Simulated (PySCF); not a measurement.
**BCCD(T)/LANL2DZ (core potential) run of GaH3 (SMILES [H][Ga]([H])[H])**

Aim: the energy change on altering one bond length of GaH3 at BCCD(T)/LANL2DZ (core potential), from 2 runs. 

The calculation is run with PySCF 2.14.0.

9 further runs of the same task are left out: 9 set aside as unsound or not needed.

## Step 1: The system as given

The species is GaH3 (4 atoms), meant as a singlet with charge 0. SMILES: `[H][Ga]([H])[H]`. The shape comes from GFN2-xTB, which is rough for such elements, and wasn't checked as a minimum.

Bond lengths: Ga1–H2 1.567 Å, Ga1–H3 1.567 Å, Ga1–H4 1.566 Å. Angles: H2–Ga1–H3 120.0°, H2–Ga1–H4 120.0°, H3–Ga1–H4 120.0°.

## Step 2: A single-point energy at BCCD(T)/LANL2DZ (core potential)

Input file calc.py:

```python
from pyscf import gto, cc
from pyscf.cc.bccd import bccd_kernel_

mol = gto.Mole()
mol.atom = '''
Ga    -0.000302     0.000113     0.002419
H      2.959481    -0.055067     0.025266
H     -1.432072     2.590833    -0.035187
H     -1.527107    -2.535880     0.007502
'''
mol.max_memory = 1860
mol.spin = 0
mol.basis = 'lanl2dz'
mol.verbose = 3
mol.unit = 'bohr'
mol.ecp = {'Ga': 'lanl2dz'}
mol.charge = 0
mol.build()

hf = mol.RHF()
hf.conv_tol = 1e-10
hf.kernel()
if not hf.converged:
    hf = hf.newton().run(hf.mo_coeff, hf.mo_occ)

mycc = cc.CCSD(hf).run()
mycc = bccd_kernel_(mycc, diis=True)
e_t = mycc.ccsd_t()
energy = mycc.e_tot + e_t
print('E(%s) = %.9f' % ('BCCD(T)', energy))
```

Run with:

```console
$ OMP_NUM_THREADS=1 python calc.py
```

The program printed:

```text
converged SCF energy = -3.67031302761966
E(CCSD) = -3.727026049166895  E_corr = -0.0567130215472386
BCCD loop starts.

******** <class 'pyscf.cc.ccsd.CCSD'> ********
CC2 = 0
CCSD nocc = 3, nmo = 14
max_cycle = 50
direct = 0
conv_tol = 1e-07
conv_tol_normt = 1e-05
diis_space = 6
diis_start_cycle = 0
diis_start_energy_diff = 1e+09
Init E_corr(CCSD) = -0.0567014316624364
cycle = 1  E_corr(CCSD) = -0.0578849513640676  dE = -0.0011835197  norm(t1,t2) = 0.0177897
cycle = 2  E_corr(CCSD) = -0.0577192764361865  dE = 0.000165674928  norm(t1,t2) = 0.00408184
cycle = 3  E_corr(CCSD) = -0.0575559660315489  dE = 0.000163310405  norm(t1,t2) = 0.00155867
cycle = 4  E_corr(CCSD) = -0.0575058098826167  dE = 5.01561489e-05  norm(t1,t2) = 0.000321135
cycle = 5  E_corr(CCSD) = -0.0575043445075744  dE = 1.46537504e-06  norm(t1,t2) = 5.85726e-05
cycle = 6  E_corr(CCSD) = -0.057505400458224  dE = -1.05595065e-06  norm(t1,t2) = 1.95935e-05
cycle = 7  E_corr(CCSD) = -0.0575056383359296  dE = -2.37877706e-07  norm(t1,t2) = 5.51749e-06
cycle = 8  E_corr(CCSD) = -0.0575056575332531  dE = -1.91973236e-08  norm(t1,t2) = 9.98576e-07
CCSD converged
E(CCSD) = -3.727013259068208  E_corr = -0.05750565753325314
BCC iter:    0  E:      -3.727013259068  dE:    1.279e-05  |t1|:    9.353e-04

******** <class 'pyscf.cc.ccsd.CCSD'> ********
CC2 = 0
CCSD nocc = 3, nmo = 14
max_cycle = 50
direct = 0
conv_tol = 1e-07
conv_tol_normt = 1e-05
diis_space = 6
diis_start_cycle = 0
diis_start_energy_diff = 1e+09
Init E_corr(CCSD) = -0.0575019336590598
cycle = 1  E_corr(CCSD) = -0.0575007626356256  dE = 1.17102343e-06  norm(t1,t2) = 0.000784807
cycle = 2  E_corr(CCSD) = -0.057498442546654  dE = 2.32008897e-06  norm(t1,t2) = 0.000174133
cycle = 3  E_corr(CCSD) = -0.0574984394400466  dE = 3.10660735e-09  norm(t1,t2) = 5.23012e-05
cycle = 4  E_corr(CCSD) = -0.0574992840384083  dE = -8.44598362e-07  norm(t1,t2) = 7.39044e-06
cycle = 5  E_corr(CCSD) = -0.057499572342292  dE = -2.88303884e-07  norm(t1,t2) = 1.23322e-06
cycle = 6  E_corr(CCSD) = -0.0574995908780293  dE = -1.85357372e-08  norm(t1,t2) = 1.76597e-07
CCSD converged
E(CCSD) = -3.727013722906513  E_corr = -0.05749959087802928
BCC iter:    1  E:      -3.727013722907  dE:   -4.638e-07  |t1|:    8.289e-05

******** <class 'pyscf.cc.ccsd.CCSD'> ********
CC2 = 0
CCSD nocc = 3, nmo = 14
max_cycle = 50
direct = 0
conv_tol = 1e-07
conv_tol_normt = 1e-05
diis_space = 6
diis_start_cycle = 0
diis_start_energy_diff = 1e+09
Init E_corr(CCSD) = -0.0574998622727149
cycle = 1  E_corr(CCSD) = -0.0575000825804098  dE = -2.20307695e-07  norm(t1,t2) = 6.40731e-05
cycle = 2  E_corr(CCSD) = -0.0575002281583136  dE = -1.45577904e-07  norm(t1,t2) = 1.42932e-05
cycle = 3  E_corr(CCSD) = -0.057500233882497  dE = -5.72418346e-09  norm(t1,t2) = 4.43256e-06
CCSD converged
E(CCSD) = -3.727013775489766  E_corr = -0.05750023388249702
BCC iter:    2  E:      -3.727013775490  dE:   -5.258e-08  |t1|:    8.099e-07
CCSD(T) correction = -0.000619348315431384
E(BCCD(T)) = -3.727633124
```

It took 1.2 s on 1 thread of Arm Neoverse V1, shared host; peak memory 0.12 GiB.

## Step 3: The distorted shape

Input file calc.py:

```python
from pyscf import gto, scf, cc
from pyscf.cc.bccd import bccd_kernel_

mol = gto.M(
    atom='''
Ga   1.454137   2.415620  -0.003562
H    3.020387   2.386420   0.008528
H    0.696477   3.786570  -0.023462
H   -0.808110  -1.341930   0.003970
''',
    basis='lanl2dz',
    ecp={'Ga': 'lanl2dz'},
    verbose=4,
    max_memory=1860,
)

myscf = scf.RHF(mol)
myscf.conv_tol = 1e-10
myscf.kernel()
if not myscf.converged:
    myscf = myscf.newton().run(myscf.mo_coeff, myscf.mo_occ)

mycc = cc.CCSD(myscf).run()
mycc = bccd_kernel_(mycc, diis=True)
e_t = mycc.ccsd_t()
e_tot = mycc.e_tot + e_t
print('E(%s) = %.9f' % ('BCCD(T)', e_tot))
```

Run with:

```console
$ OMP_NUM_THREADS=1 python calc.py
```

The program printed:

```text
PySCF version 2.14.0

[INPUT] num. atoms = 4
[INPUT] num. electrons = 6
[INPUT] charge = 0
[INPUT] spin (= nelec alpha-beta = 2S) = 0
[INPUT] symmetry False subgroup None
[INPUT] Mole.unit = angstrom
[INPUT] Symbol           X                Y                Z      unit          X                Y                Z       unit  Magmom
[INPUT]  1 Ga     1.454137000000   2.415620000000  -0.003562000000 AA    2.747920677597   4.564860221022  -0.006731204456 Bohr   0.0
[INPUT]  2 H      3.020387000000   2.386420000000   0.008528000000 AA    5.707704220197   4.509680218185   0.016115584390 Bohr   0.0
[INPUT]  3 H      0.696477000000   3.786570000000  -0.023462000000 AA    1.316150782059   7.155580251494  -0.044336754335 Bohr   0.0
[INPUT]  4 H     -0.808110000000  -1.341930000000   0.003970000000 AA   -1.527106578522  -2.535880178338   0.007502212715 Bohr   0.0

nuclear repulsion = 2.78181943762891
number of shells = 10
number of NR pGTOs = 24
number of NR cGTOs = 14
basis = lanl2dz
ecp = {'Ga': 'lanl2dz'}

******** <class 'pyscf.scf.hf.RHF'> ********
method = RHF
initial guess = minao
damping factor = 0
level_shift factor = 0
DIIS = <class 'pyscf.scf.diis.CDIIS'>
diis_start_cycle = 1
diis_space = 8
diis_damp = 0
SCF conv_tol = 1e-10
SCF conv_tol_grad = None
SCF max_cycles = 50
direct_scf = True
direct_scf_tol = 1e-13
Set gradient conv threshold to 1e-05
Initial guess from minao.
init E= 6.89184674779018
  HOMO = -0.173738447445441  LUMO = 0.0209591562769115  gap/eV = 5.29799
cycle= 1 E= -3.28785321187078  delta_E= -10.2  |g|= 0.363  |ddm|= 2.32
  HOMO = -0.174661923570891  LUMO = -0.116918753468273  gap/eV = 1.57127
cycle= 2 E= -3.1718783149802  delta_E= 0.116  |g|= 0.26  |ddm|=  2.1
  HOMO = -0.244896225263565  LUMO = -0.109663149494892  gap/eV = 3.67988
cycle= 3 E= -3.33984503498107  delta_E= -0.168  |g|= 0.241  |ddm|= 1.96
  HOMO = -0.212280766612055  LUMO = -0.10322702818082  gap/eV = 2.96750
cycle= 4 E= -3.39272011669534  delta_E= -0.0529  |g|= 0.171  |ddm|= 0.351
  HOMO = -0.233269939051763  LUMO = -0.0833919369768367  gap/eV = 4.07839
cycle= 5 E= -3.42190134112875  delta_E= -0.0292  |g|= 0.102  |ddm|= 0.257
  HOMO = -0.239871884477635  LUMO = -0.0695088701535247  gap/eV = 4.63581
cycle= 6 E= -3.43349334228585  delta_E= -0.0116  |g|= 0.0257  |ddm|= 0.209
  HOMO = -0.233932051503461  LUMO = -0.0680069577509074  gap/eV = 4.51505
cycle= 7 E= -3.43408214985036  delta_E= -0.000589  |g|= 0.00435  |ddm|= 0.0452
  HOMO = -0.232592033948475  LUMO = -0.0678696877957513  gap/eV = 4.48232
cycle= 8 E= -3.43409940470139  delta_E= -1.73e-05  |g|= 0.000571  |ddm|= 0.00866
  HOMO = -0.23253152725353  LUMO = -0.0677764118651193  gap/eV = 4.48322
cycle= 9 E= -3.43409974518529  delta_E= -3.4e-07  |g|= 6.46e-05  |ddm|= 0.0019
  HOMO = -0.232542872901654  LUMO = -0.0677823669969261  gap/eV = 4.48336
cycle= 10 E= -3.43409974916279  delta_E= -3.98e-09  |g|= 3.52e-06  |ddm|= 0.00014
  HOMO = -0.232540317447731  LUMO = -0.0677835970825108  gap/eV = 4.48326
cycle= 11 E= -3.43409974919061  delta_E= -2.78e-11  |g|= 1.49e-06  |ddm|= 1.62e-05
  HOMO = -0.23254114022973  LUMO = -0.0677833265622729  gap/eV = 4.48329
Extra cycle  E= -3.43409974919412  delta_E= -3.51e-12  |g|= 9.94e-07  |ddm|= 5.44e-06
converged SCF energy = -3.43409974919412

******** <class 'pyscf.cc.ccsd.CCSD'> ********
CC2 = 0
CCSD nocc = 3, nmo = 14
max_cycle = 50
direct = 0
conv_tol = 1e-07
conv_tol_normt = 1e-05
diis_space = 6
diis_start_cycle = 0
diis_start_energy_diff = 1e+09
Init t2, MP2 energy = -3.5375868303903  E_corr(MP2) -0.10348708119618
Init E_corr(CCSD) = -0.103487081197743
cycle = 1  E_corr(CCSD) = -0.137295374030413  dE = -0.0338082928  norm(t1,t2) = 0.280651
cycle = 2  E_corr(CCSD) = -0.164858286959972  dE = -0.0275629129  norm(t1,t2) = 0.174221
cycle = 3  E_corr(CCSD) = -0.162736102370919  dE = 0.00212218459  norm(t1,t2) = 0.118491
cycle = 4  E_corr(CCSD) = -0.1715124439455  dE = -0.00877634157  norm(t1,t2) = 0.0588273
cycle = 5  E_corr(CCSD) = -0.17122648952217  dE = 0.000285954423  norm(t1,t2) = 0.00442772
cycle = 6  E_corr(CCSD) = -0.171417811448676  dE = -0.000191321927  norm(t1,t2) = 0.00194988
cycle = 7  E_corr(CCSD) = -0.17150008790327  dE = -8.22764546e-05  norm(t1,t2) = 0.000509209
cycle = 8  E_corr(CCSD) = -0.17143791597852  dE = 6.21719248e-05  norm(t1,t2) = 0.000298968
cycle = 9  E_corr(CCSD) = -0.171443365119823  dE = -5.4491413e-06  norm(t1,t2) = 7.18642e-05
cycle = 10  E_corr(CCSD) = -0.171444228636908  dE = -8.63517085e-07  norm(t1,t2) = 2.18543e-05
cycle = 11  E_corr(CCSD) = -0.171444474094286  dE = -2.45457378e-07  norm(t1,t2) = 1.32832e-05
cycle = 12  E_corr(CCSD) = -0.171444623189931  dE = -1.49095646e-07  norm(t1,t2) = 6.48425e-06
cycle = 13  E_corr(CCSD) = -0.171444638363836  dE = -1.51739042e-08  norm(t1,t2) = 3.23451e-06
CCSD converged
E(CCSD) = -3.605544387557957  E_corr = -0.1714446383638356
BCCD loop starts.

******** <class 'pyscf.cc.ccsd.CCSD'> ********
CC2 = 0
CCSD nocc = 3, nmo = 14
max_cycle = 50
direct = 0
conv_tol = 1e-07
conv_tol_normt = 1e-05
diis_space = 6
diis_start_cycle = 0
diis_start_energy_diff = 1e+09
Init E_corr(CCSD) = -0.142555494555213
cycle = 1  E_corr(CCSD) = -0.213618910999583  dE = -0.0710634164  norm(t1,t2) = 0.802188
cycle = 2  E_corr(CCSD) = -0.0131696692374294  dE = 0.200449242  norm(t1,t2) = 1.23042
cycle = 3  E_corr(CCSD) = -0.133793024178222  dE = -0.120623355  norm(t1,t2) = 1.10479
cycle = 4  E_corr(CCSD) = -0.165056703531042  dE = -0.0312636794  norm(t1,t2) = 0.495373
cycle = 5  E_corr(CCSD) = -0.178827814007084  dE = -0.0137711105  norm(t1,t2) = 0.312786
cycle = 6  E_corr(CCSD) = -0.192577027932534  dE = -0.0137492139  norm(t1,t2) = 0.212403
cycle = 7  E_corr(CCSD) = -0.198103546155682  dE = -0.00552651822  norm(t1,t2) = 0.108851
cycle = 8  E_corr(CCSD) = -0.205139246321162  dE = -0.00703570017  norm(t1,t2) = 0.0620668
cycle = 9  E_corr(CCSD) = -0.204875584770625  dE = 0.000263661551  norm(t1,t2) = 0.00216481
cycle = 10  E_corr(CCSD) = -0.205096518903552  dE = -0.000220934133  norm(t1,t2) = 0.00138119
cycle = 11  E_corr(CCSD) = -0.204999614400948  dE = 9.69045026e-05  norm(t1,t2) = 0.000559003
cycle = 12  E_corr(CCSD) = -0.205023220284182  dE = -2.36058832e-05  norm(t1,t2) = 0.000202357
cycle = 13  E_corr(CCSD) = -0.205024133697778  dE = -9.13413596e-07  norm(t1,t2) = 1.52409e-05
cycle = 14  E_corr(CCSD) = -0.205024038419845  dE = 9.52779327e-08  norm(t1,t2) = 7.48917e-06
CCSD converged
E(CCSD) = -3.605463151996902  E_corr = -0.2050240384198455
BCC iter:    0  E:      -3.605463151997  dE:    8.124e-05  |t1|:    1.716e-01

******** <class 'pyscf.cc.ccsd.CCSD'> ********
CC2 = 0
CCSD nocc = 3, nmo = 14
max_cycle = 50
direct = 0
conv_tol = 1e-07
conv_tol_normt = 1e-05
diis_space = 6
diis_start_cycle = 0
diis_start_energy_diff = 1e+09
Init E_corr(CCSD) = -0.19377649982822
cycle = 1  E_corr(CCSD) = -0.153873569540668  dE = 0.0399029303  norm(t1,t2) = 0.404121
cycle = 2  E_corr(CCSD) = -0.19577237244656  dE = -0.0418988029  norm(t1,t2) = 0.489596
cycle = 3  E_corr(CCSD) = -0.177881495836648  dE = 0.0178908766  norm(t1,t2) = 0.635298
cycle = 4  E_corr(CCSD) = -0.180800022939093  dE = -0.0029185271  norm(t1,t2) = 0.0665029
cycle = 5  E_corr(CCSD) = -0.182526993231828  dE = -0.00172697029  norm(t1,t2) = 0.0494534
cycle = 6  E_corr(CCSD) = -0.186138342688407  dE = -0.00361134946  norm(t1,t2) = 0.0384501
cycle = 7  E_corr(CCSD) = -0.188082090502231  dE = -0.00194374781  norm(t1,t2) = 0.0158554
cycle = 8  E_corr(CCSD) = -0.188579515170431  dE = -0.000497424668  norm(t1,t2) = 0.00349057
cycle = 9  E_corr(CCSD) = -0.18859813566041  dE = -1.862049e-05  norm(t1,t2) = 0.000194958
cycle = 10  E_corr(CCSD) = -0.18859878704434  dE = -6.5138393e-07  norm(t1,t2) = 5.50854e-05
cycle = 11  E_corr(CCSD) = -0.188600622707174  dE = -1.83566283e-06  norm(t1,t2) = 2.38588e-05
cycle = 12  E_corr(CCSD) = -0.18860027524466  dE = 3.47462514e-07  norm(t1,t2) = 7.40794e-06
cycle = 13  E_corr(CCSD) = -0.188600310459644  dE = -3.5214984e-08  norm(t1,t2) = 2.05108e-06
CCSD converged
E(CCSD) = -3.605470221649763  E_corr = -0.1886003104596444
BCC iter:    1  E:      -3.605470221650  dE:   -7.070e-06  |t1|:    1.126e-02

******** <class 'pyscf.cc.ccsd.CCSD'> ********
CC2 = 0
CCSD nocc = 3, nmo = 14
max_cycle = 50
direct = 0
conv_tol = 1e-07
conv_tol_normt = 1e-05
diis_space = 6
diis_start_cycle = 0
diis_start_energy_diff = 1e+09
Init E_corr(CCSD) = -0.188570032893441
cycle = 1  E_corr(CCSD) = -0.190321103802529  dE = -0.00175107091  norm(t1,t2) = 0.0242453
cycle = 2  E_corr(CCSD) = -0.187134151390409  dE = 0.00318695241  norm(t1,t2) = 0.0323034
cycle = 3  E_corr(CCSD) = -0.189085111723833  dE = -0.00195096033  norm(t1,t2) = 0.0441404
cycle = 4  E_corr(CCSD) = -0.189088869677265  dE = -3.75795343e-06  norm(t1,t2) = 0.000331869
cycle = 5  E_corr(CCSD) = -0.189102781555898  dE = -1.39118786e-05  norm(t1,t2) = 0.000112005
cycle = 6  E_corr(CCSD) = -0.189100751118878  dE = 2.03043702e-06  norm(t1,t2) = 4.07027e-05
cycle = 7  E_corr(CCSD) = -0.189098204293477  dE = 2.5468254e-06  norm(t1,t2) = 2.34802e-05
cycle = 8  E_corr(CCSD) = -0.189098025134324  dE = 1.79159153e-07  norm(t1,t2) = 2.75333e-06
cycle = 9  E_corr(CCSD) = -0.189098014421263  dE = 1.0713061e-08  norm(t1,t2) = 8.1518e-07
CCSD converged
E(CCSD) = -3.605476034059175  E_corr = -0.1890980144212629
BCC iter:    2  E:      -3.605476034059  dE:   -5.812e-06  |t1|:    1.409e-04

******** <class 'pyscf.cc.ccsd.CCSD'> ********
CC2 = 0
CCSD nocc = 3, nmo = 14
max_cycle = 50
direct = 0
conv_tol = 1e-07
conv_tol_normt = 1e-05
diis_space = 6
diis_start_cycle = 0
diis_start_energy_diff = 1e+09
Init E_corr(CCSD) = -0.189104489687065
cycle = 1  E_corr(CCSD) = -0.189134404646757  dE = -2.99149597e-05  norm(t1,t2) = 0.00025674
cycle = 2  E_corr(CCSD) = -0.18909477109929  dE = 3.96335475e-05  norm(t1,t2) = 0.000339898
cycle = 3  E_corr(CCSD) = -0.189115639481685  dE = -2.08683824e-05  norm(t1,t2) = 0.000463435
cycle = 4  E_corr(CCSD) = -0.189115915102503  dE = -2.75620818e-07  norm(t1,t2) = 4.69318e-06
cycle = 5  E_corr(CCSD) = -0.18911556479537  dE = 3.50307134e-07  norm(t1,t2) = 2.94245e-06
cycle = 6  E_corr(CCSD) = -0.189115543350221  dE = 2.14451485e-08  norm(t1,t2) = 5.33951e-07
CCSD converged
E(CCSD) = -3.605475802218145  E_corr = -0.1891155433502213
BCC iter:    3  E:      -3.605475802218  dE:    2.318e-07  |t1|:    7.141e-06
CCSD(T) correction = -0.00734949072258681
E(BCCD(T)) = -3.612825293
```

Wall time 1.2 s (1 thread of Arm Neoverse V1, shared host); peak memory 0.12 GiB.

## Step 4: Summary of results

At BCCD(T)/LANL2DZ (core potential):

| quantity | value |
| --- | --- |
| first shape: total energy | -3.72763 Eh |
| first shape: correlation energy | -57.3 mEh |
| first shape: (T) correction | -0.62 mEh |
| distorted shape: total energy | -3.61283 Eh |
| distorted shape: correlation energy | -178.7 mEh |
| distorted shape: (T) correction | -7.35 mEh |
| energy change with the Ga1–H4 bond stretched from 1.566 to 4.386 Å | 3.124 eV |

What this shows: With the Ga1–H4 bond stretched from 1.566 to 4.386 Å the energy rises by 3.12 eV (72 kcal/mol). The first shape isn't relaxed at this level, so the change isn't measured from a minimum. A restricted reference can't describe the breaking bond well at this length. The triples (first shape) make up 1.1 % of the correlation energy. The triples (distorted shape) make up 4.1 % of the correlation energy.
